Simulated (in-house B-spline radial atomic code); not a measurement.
**Po⁷²⁺: RPA response and pair energies**

Question: what are the multipole polarisabilities, the dispersion coefficients and the second-order energy of the closed shell [Ne] 3s2 at this nuclear charge?

The numbers are computed with an in-house B-spline radial atomic code, version 1 (Dirac-Hartree-Fock, relativistic RPA and second-order many-body perturbation theory, no-pair Dirac-Coulomb, B-spline basis), except any that are marked as measured or tabulated.

## Step 1: The system

* element: polonium (Z = 84)
* charge: +72
* closed shells: [Ne] 3s2
* nucleus: mass number 209, rms radius 5.563 fm

The outer shells:

Po72+
```
[Ne] core
3s [↑↓]
```

## Step 2: The run

Settings:

```ini
basis_form = 2
Z = 84
core_configuration = [Ne] 3s2
rms_radius = 5.5628
mass_number = 209
speed_of_light = 137.035999084
box_radius = 1.454
lmax = 7
intervals = 54
virtual_cutoff = 176400.0
```

Launch:

```sh
python run_mb.py task.json out
```

The settings stand in task.json.

Results of the run (chosen fields of its result record, rounded):

```text
{
  "status": "converged",
  "hf_energy [hartree]": -15433.4128614,
  "orbitals [hartree]": [
    ["1s1/2", -3693.6719],
    ["2s1/2", -861.9864],
    ["2p1/2", -839.43233],
    ["2p3/2", -746.2868],
    ["3s1/2", -351.62157]
  ],
  "breit [hartree]": 20.58935
}
```

Wall time 0.9 s (1 thread, shared host).

The further fields of the record follow part by part.

The highest level is 3s1/2 at -9568 eV, the deepest 1s1/2 at -100510 eV.

## Step 3: The dipole field

In the record:

```text
{
  "dipole_polarisability [bohr^3]": 0.001719059,
  "dipole_polarisability_uncoupled [bohr^3]": 0.001421833,
  "dipole_shielding": 0.142,
  "dipole_by_shell [bohr^3]": {"1s1/2": -7.46703e-09, "2s1/2": 1.38164e-06, "2p1/2": 2.41105e-06, "2p3/2": 8.75928e-06, "3s1/2": 0.00170651},
  "dipole_imaginary_frequency [hartree, au]": {
    "u": [0.0, 12.5, 31.2, 62.4, 93.6, 125.0, 187.0, 249.0, 312.0, 437.0, 624.0, 936.0, 1250.0, 1870.0, 3120.0, 6240.0],
    "alpha": [0.001719059, 0.0008554893, 0.0004401874, 0.0002006226, 0.0001201927, 8.48974e-05, 5.444494e-05, 4.045613e-05, 3.202794e-05, 2.215337e-05, 1.427035e-05, 7.993712e-06, 5.040521e-06, 2.52252e-06, 9.912686e-07, 2.656953e-07]
  },
  "dipole_real_frequency [hartree, bohr^3]": {"omega": [0.686, 1.37, 2.06, 2.74, 3.43, 4.12, 4.8, 5.49, 6.17], "alpha": [0.001729618, 0.001762448, 0.001822449, 0.001916712, 0.002065339, 0.002303488, 0.002709283, 0.003550773, 0.006054967]},
  "c6 [hartree bohr^6]": 3.158545e-05,
  "cauchy_s-4": 2.22179e-05,
  "trk_sum": 10.91941,
  "mean_excitation_energy [hartree]": 591.7736
}
```

At imaginary frequency the polarisability falls to half its static value near 12 hartree; at 0.9 of the first excitation energy it stands at 3.52 times the static value.

## Step 4: Quadrupole and octupole response

From the result record:

```text
{
  "quadrupole_polarisability [bohr^5]": 1.192242e-05,
  "quadrupole_polarisability_uncoupled [bohr^5]": 1.110993e-05,
  "quadrupole_shielding": -0.199,
  "quadrupole_by_shell [bohr^5]": {"1s1/2": 4.86198e-11, "2s1/2": 5.13144e-08, "2p1/2": 1.75466e-08, "2p3/2": 7.98453e-08, "3s1/2": 1.17737e-05},
  "quadrupole_imaginary_frequency [hartree, au]": {
    "u": [0.0, 12.5, 31.2, 62.4, 93.6, 125.0, 187.0, 249.0, 312.0, 437.0, 624.0, 936.0, 1250.0, 1870.0, 3120.0, 6240.0],
    "alpha": [1.192242e-05, 1.12364e-05, 8.813325e-06, 5.53448e-06, 3.851055e-06, 2.903735e-06, 1.874548e-06, 1.313707e-06, 9.654783e-07, 5.85573e-07, 3.311098e-07, 1.658793e-07, 9.889109e-08, 4.681481e-08, 1.751125e-08, 4.480136e-09]
  },
  "c8 [hartree bohr^8]": 2.030198e-06,
  "octupole_polarisability [bohr^7]": 1.826667e-07,
  "octupole_polarisability_uncoupled [bohr^7]": 1.792058e-07,
  "octupole_by_shell [bohr^7]": {"1s1/2": 5.69695e-14, "2s1/2": 3.80111e-10, "2p1/2": 2.18294e-10, "2p3/2": 1.01352e-09, "3s1/2": 1.81055e-07}
}
```

## Step 5: Correlation by partial wave and pair

The record's fields for this part:

```text
{
  "second_order_energy [hartree]": {"by_l": [-0.02889646, -0.2749211, -0.2514612, -0.05976547, -0.02154113, -0.008058078, -0.003663818, -0.001898319], "sum": -0.6502056, "extrapolated": -0.6540858, "direct": -0.9812997},
  "pair_energies [hartree]": [
    ["1s1/2", "1s1/2", -0.0397835],
    ["2s1/2", "1s1/2", -0.0131819],
    ["2s1/2", "2s1/2", -0.0124025],
    ["2p1/2", "1s1/2", -0.0269871],
    ["2p1/2", "2s1/2", -0.0289852],
    ["2p1/2", "2p1/2", -0.0264002],
    ["2p3/2", "1s1/2", -0.0248467],
    ["2p3/2", "2s1/2", -0.0505667],
    ["2p3/2", "2p1/2", -0.113924],
    ["2p3/2", "2p3/2", -0.102382],
    ["3s1/2", "1s1/2", -0.00394181],
    ["3s1/2", "2s1/2", -0.0106424],
    ["3s1/2", "2p1/2", -0.0216265],
    ["3s1/2", "2p3/2", -0.0523501],
    ["3s1/2", "3s1/2", -0.122185]
  ]
}
```

Share of the summed energy by partial wave: s 4.4 %, p 42.3 %, d 38.7 %, f 9.2 %, g 3.3 %, h 1.2 %, i 0.6 %, k 0.3 %.

## Step 6: Outcome

```
                         quantity                                   value
            dipole polarisability                          0.001719 bohr³
                 without coupling                          0.001422 bohr³
        quadrupole polarisability                         1.192e-05 bohr⁵
                C6 of a like pair                 3.159e-05 hartree bohr⁶
                 dipole shielding                                   0.142
second-order energy, extrapolated  -0.6541 hartree (-1.48 eV an electron)
```

In words: Of the dipole polarisability, 0.00172 bohr³, the 3s1/2 subshell gives 99 %. Coupling the response raises it by 21 % against the uncoupled value. The dipole shielding factor is near N/Z = 0.143, as the balance of forces on the electrons requires. The largest pair energy is 3s1/2–3s1/2, 19 % of the second-order sum; the tail beyond the last partial wave adds 0.6 %.
